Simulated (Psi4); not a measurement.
# wB97M-V/def2-TZVP (core potential, sweep point 3) run of ICl (iodine monochloride), part 2 of 2

Psi4 1.11.

## Step 3: The doublet cation, same level

The input, job.py:

```python
import psi4

psi4.set_memory(1600000000)
psi4.set_num_threads(1)
psi4.core.set_output_file('output.dat', False)

geom = psi4.geometry("""
1 2
Cl     0.00000000     0.00000000     0.00000000
I      0.00000000     0.00000000     4.35869110
units bohr
symmetry c1
""")

psi4.set_options({
    'basis': 'def2-TZVP',
    'reference': 'uks',
    'puream': True,
    'scf_type': 'pk',
    'dft_radial_points': 99,
    'dft_spherical_points': 590,
    'maxiter': 150,
})

E, wfn = psi4.energy('wb97m-v', molecule=geom, return_wfn=True)
print(f'wb97m-v energy: {E:.10f} Eh')
```

Run with:

```console
python job.py
```

output.dat:

```text
=> Loading Basis Set <=

    Name: DEF2-TZVP
    Role: ORBITAL
    Keyword: BASIS

    !!!  WARNING: ECP capability is in beta. Please check occupations closely.  !!!

         ---------------------------------------------------------
                                   SCF
                              UKS Reference
                        1 Threads,   1525 MiB Core
         ---------------------------------------------------------

  ==> Geometry <==

    Molecular point group: c1
    Full point group: C_inf_v

    Geometry (in Bohr), charge = 1, multiplicity = 2:

       Center              X                  Y                   Z               Mass
    ------------   -----------------  -----------------  -----------------  -----------------
         CL           0.000000000000     0.000000000000    -3.417100338484    34.968852682000
         I            0.000000000000     0.000000000000     0.941590761516   126.904471900000

  Running in c1 symmetry.

  Rotational constants: A = ************  B =      0.11558  C =      0.11558 [cm^-1]
  Rotational constants: A = ************  B =   3465.13155  C =   3465.13155 [MHz]
  Nuclear repulsion =   97.506336248512781

  Charge       = 1
  Multiplicity = 2
  Electrons    = 41
  Nalpha       = 21
  Nbeta        = 20

  ==> Algorithm <==

  SCF Algorithm Type is PK.
  DIIS enabled.
  MOM disabled.
  Fractional occupation disabled.
  Guess Type is SAD.
  Energy threshold   = 1.00e-06
  Density threshold  = 1.00e-06
  Integral threshold = 1.00e-12

  ==> Primary Basis <==

  Basis Set: DEF2-TZVP
    Blend: DEF2-TZVP
    Number of shells: 29
    Number of basis functions: 87
    Number of Cartesian functions: 101
    Spherical Harmonics?: true
    Max angular momentum: 3

  Core potential: DEF2-TZVP
    Number of shells: 4
    Number of ECP primitives: 29
    Number of ECP core electrons: 28
    Max angular momentum: 3

  ==> DFT Potential <==

   => LibXC <=

    Version 7.1.2

   => Composite Functional: WB97M-V <=

    wB97M-V Hyb-GGA Exchange-Correlation Functional

    Deriv               =              1
    GGA                 =           TRUE
    Meta                =           TRUE

    Exchange Hybrid     =           TRUE
    MP2 Hybrid          =          FALSE

   => Exchange-Correlation Functionals <=

    1.0000   wB97M-V exchange-correlation functional

   => Exact (HF) Exchange <=

    0.8500            HF,LR [omega = 0.3000]
    0.1500               HF

   => LibXC Density Thresholds  <==

    XC_HYB_MGGA_XC_WB97M_V:  1.00E-13

   => VV10 Non-Local Parameters <=

    VV10 B              =     6.0000E+00
    VV10 C              =     1.0000E-02

   => Molecular Quadrature <=

    Radial Scheme          =       TREUTLER
    Pruning Scheme         =           NONE
    Nuclear Scheme         =       TREUTLER

    Blocking Scheme        =         OCTREE
    BS radius alpha        =              1
    Pruning alpha          =              1
    Radial Points          =             99
    Spherical Points       =            590
    Total Points           =         106183
    Total Blocks           =            908
    Max Points             =            256
    Max Functions          =             82
    Weights Tolerance      =       1.00E-15

  ==> Integral Setup <==

  Using in-core PK algorithm.
   Calculation information:
      Number of atoms:                   2
      Number of AO shells:              29
      Number of primitives:             58
      Number of atomic orbitals:       101
      Number of basis functions:        87

      Integral cutoff                 1.00e-12
      Number of threads:                 1

  Performing in-core PK
  Using 21986118 doubles for integral storage.
  We computed 85567 shell quartets total.
  Whereas there are 94830 unique shell quartets.

  Computing range-separated integrals for PK
  We computed 85567 wK shell quartets total.
  Whereas there are 94830 wK unique shell quartets.

  ==> DiskJK: Disk-Based J/K Matrices <==

    J tasked:                  Yes
    K tasked:                  Yes
    wK tasked:                 Yes
    Omega:               3.000E-01
    Memory [MiB]:              622
    Schwarz Cutoff:          1E-12

  Cached 100.0% of DFT collocation blocks in 0.510 [GiB].

  Minimum eigenvalue in the overlap matrix is 5.4716885622E-03.
  Reciprocal condition number of the overlap matrix is 1.4365179376E-03.
    Using symmetric orthogonalization.

  ==> Pre-Iterations <==

  SCF Guess: Superposition of Atomic Densities via on-the-fly atomic UHF (no occupation information).

   -------------------------
    Irrep   Nso     Nmo
   -------------------------
     A         87      87
   -------------------------
    Total      87      87
   -------------------------

  ==> Iterations <==

                        Total Energy        Delta E     RMS |[F,P]|

   @UKS iter SAD:  -755.14456022336753   -7.55145e+02   0.00000e+00
   @UKS iter   1:  -757.43168623006977   -2.28713e+00   5.91791e-03 ADIIS/DIIS
   @UKS iter   2:  -757.47397859486568   -4.22924e-02   3.56692e-03 ADIIS/DIIS
   @UKS iter   3:  -757.49782116530173   -2.38426e-02   7.57720e-04 ADIIS/DIIS
   @UKS iter   4:  -757.49978349427954   -1.96233e-03   1.70523e-04 ADIIS/DIIS
   @UKS iter   5:  -757.49999249054838   -2.08996e-04   4.80394e-05 DIIS
   @UKS iter   6:  -757.50003025047999   -3.77599e-05   2.87489e-05 DIIS
   @UKS iter   7:  -757.50004722225640   -1.69718e-05   1.75235e-05 DIIS
   @UKS iter   8:  -757.50005966009780   -1.24378e-05   7.92196e-06 DIIS
   @UKS iter   9:  -757.50006374967131   -4.08957e-06   2.84552e-06 DIIS
   @UKS iter  10:  -757.50006394174250   -1.92071e-07   6.69137e-07 DIIS
  Energy and wave function converged.

  ==> Post-Iterations <==

   Electrons on quadrature grid:
      Nalpha   =   21.0000000839 ; deviation = 8.389e-08
      Nbeta    =   20.0000000721 ; deviation = 7.209e-08
      Ntotal   =   41.0000001560 ; deviation = 1.560e-07

   @Spin Contamination Metric:   3.843447693E-03
   @S^2 Expected:                7.500000000E-01
   @S^2 Observed:                7.538434477E-01
   @S   Expected:                5.000000000E-01
   @S   Observed:                5.000000000E-01

    Orbital Energies [Eh]
    ---------------------

    Alpha Occupied:

       1A   -102.169909     2A     -9.937394     3A     -7.642873
       4A     -7.637607     5A     -7.631389     6A     -7.362293
       7A     -5.370832     8A     -5.369638     9A     -5.351557
      10A     -2.394656    11A     -2.393948    12A     -2.378975
      13A     -2.377967    14A     -2.373480    15A     -1.242939
      16A     -1.099892    17A     -0.769501    18A     -0.740722
      19A     -0.720971    20A     -0.655058    21A     -0.629887

    Alpha Virtual:

      22A     -0.302999    23A     -0.012954    24A     -0.001769
      25A      0.011208    26A      0.021544    27A      0.022239
      28A      0.023754    29A      0.037874    30A      0.056422
      31A      0.165173    32A      0.221680    33A      0.229124
      34A      0.250325    35A      0.276415    36A      0.276857
      37A      0.345032    38A      0.358611    39A      0.360374
      40A      0.639012    41A      0.643503    42A      0.647331
      43A      0.647750    44A      0.674454    45A      0.704050
      46A      0.725068    47A      0.836026    48A      0.920258
      49A      0.948737    50A      1.131474    51A      1.138357
      52A      1.154744    53A      1.167265    54A      1.182637
      55A      1.188143    56A      1.574423    57A      1.574465
      58A      1.648664    59A      1.658209    60A      1.718366
      61A      1.901562    62A      1.901709    63A      1.913281
      64A      1.913304    65A      1.973623    66A      1.985329
      67A      2.036572    68A      2.043304    69A      2.051268
      70A      2.355070    71A      2.832730    72A      2.832759
      73A      2.835332    74A      2.835390    75A      2.943245
      76A      2.959207    77A      3.232875    78A      3.882028
      79A     10.580841    80A     10.591512    81A     10.774127
      82A     24.493520    83A     34.398220    84A     34.407863
      85A     34.491811    86A     42.509246    87A    117.817942

    Beta Occupied:

       1A   -102.167947     2A     -9.935727     3A     -7.642060
       4A     -7.630942     5A     -7.630155     6A     -7.359249
       7A     -5.369801     8A     -5.362504     9A     -5.350577
      10A     -2.389273    11A     -2.387989    12A     -2.378128
      13A     -2.371994    14A     -2.370083    15A     -1.231126
      16A     -1.066659    17A     -0.760934    18A     -0.715438
      19A     -0.691171    20A     -0.620696

    Beta Virtual:

      21A     -0.386367    22A     -0.293737    23A     -0.011007
      24A      0.005404    25A      0.012741    26A      0.041088
      27A      0.041738    28A      0.042481    29A      0.043988
      30A      0.060581    31A      0.169219    32A      0.227929
      33A      0.230302    34A      0.256365    35A      0.287197
      36A      0.287314    37A      0.359757    38A      0.361760
      39A      0.366658    40A      0.663350    41A      0.664860
      42A      0.677919    43A      0.678127    44A      0.681277
      45A      0.725242    46A      0.729708    47A      0.841238
      48A      0.949527    49A      0.954240    50A      1.155545
      51A      1.161265    52A      1.161635    53A      1.187673
      54A      1.189866    55A      1.192389    56A      1.584873
      57A      1.584875    58A      1.656374    59A      1.658519
      60A      1.720486    61A      1.909147    62A      1.909203
      63A      1.925748    64A      1.925785    65A      1.982710
      66A      1.986203    67A      2.047162    68A      2.056118
      69A      2.058976    70A      2.357039    71A      2.839213
      72A      2.839296    73A      2.839679    74A      2.839920
      75A      2.949958    76A      2.960486    77A      3.237315
      78A      3.888979    79A     10.591345    80A     10.593001
      81A     10.774774    82A     24.495939    83A     34.404982
      84A     34.408674    85A     34.492692    86A     42.512229
      87A    117.818377

    Final Occupation by Irrep:
              A
    DOCC [    20 ]
    SOCC [     1 ]
    NA   [    21 ]
    NB   [    20 ]

  @UKS Final Energy:  -757.50006394174250

   => Energetics <=

    Nuclear Repulsion Energy =             97.5063362485127811
    One-Electron Energy =               -1335.3958046479519908
    Two-Electron Energy =                 517.6695569269793396
    DFT Exchange-Correlation Energy =     -37.4441791585709396
    Empirical Dispersion Energy =           0.0000000000000000
    VV10 Nonlocal Energy =                  0.1640266892883524
    Total Energy =                       -757.5000639417424964

  UHF NO Occupations:
  HONO-2 :   19  A 1.9993935
  HONO-1 :   20  A 1.9990072
  HONO-0 :   21  A 1.0000000
  LUNO+0 :   22  A 0.0009928
  LUNO+1 :   23  A 0.0006065
  LUNO+2 :   24  A 0.0001585
  LUNO+3 :   25  A 0.0001165

Computation Completed

Properties will be evaluated at   0.000000,   0.000000,   0.000000 [a0]

Properties computed using the SCF density matrix

 Multipole Moments:

 ------------------------------------------------------------------------------------
     Multipole            Electronic (a.u.)      Nuclear  (a.u.)        Total (a.u.)
 ------------------------------------------------------------------------------------

 L = 1.  Multiply by 2.5417464519 to convert [e a0] to [Debye]
 Dipole X            :         -0.0000002            0.0000000           -0.0000002
 Dipole Y            :          0.0000000            0.0000000            0.0000000
 Dipole Z            :         34.7059365          -34.5509367            0.1549998
 Magnitude           :                                                    0.1549998

 ------------------------------------------------------------------------------------

	total time  =         34 seconds =       0.57 minutes
```

Standard output:

```text
wb97m-v energy: -757.5000639417 Eh
```

Wall time 37 s (1 thread of Intel Xeon at 2.50GHz (Skylake/Cascade Lake), shared host); peak memory 0.92 GiB.

## Step 4: Summary of results

The summary covers parts 1 to 2.

Level: wB97M-V/def2-TZVP (core potential, sweep point 3).

| quantity | value |
| --- | --- |
| singlet ICl: total energy | -757.87642 Eh |
| singlet ICl: dipole moment | 1.20 D |
| singlet ICl: HOMO energy | -9.94 eV |
| singlet ICl: LUMO energy | -1.27 eV |
| singlet ICl: HOMO–LUMO gap | 8.67 eV |
| doublet cation: total energy | -757.50006 Eh |
| doublet cation: HOMO energy (highest over α and β) | -16.89 eV |
| doublet cation: LUMO energy (lowest over α and β) | -10.51 eV |
| doublet cation: ⟨S²⟩ | 0.754 |
| vertical ionisation energy (to the doublet cation) | 10.241 eV |

What this shows: Removing an electron at fixed nuclei costs 10.24 eV (236 kcal/mol). −ε(HOMO) before ionisation, 9.94 eV, is 0.30 eV below this ionisation energy.
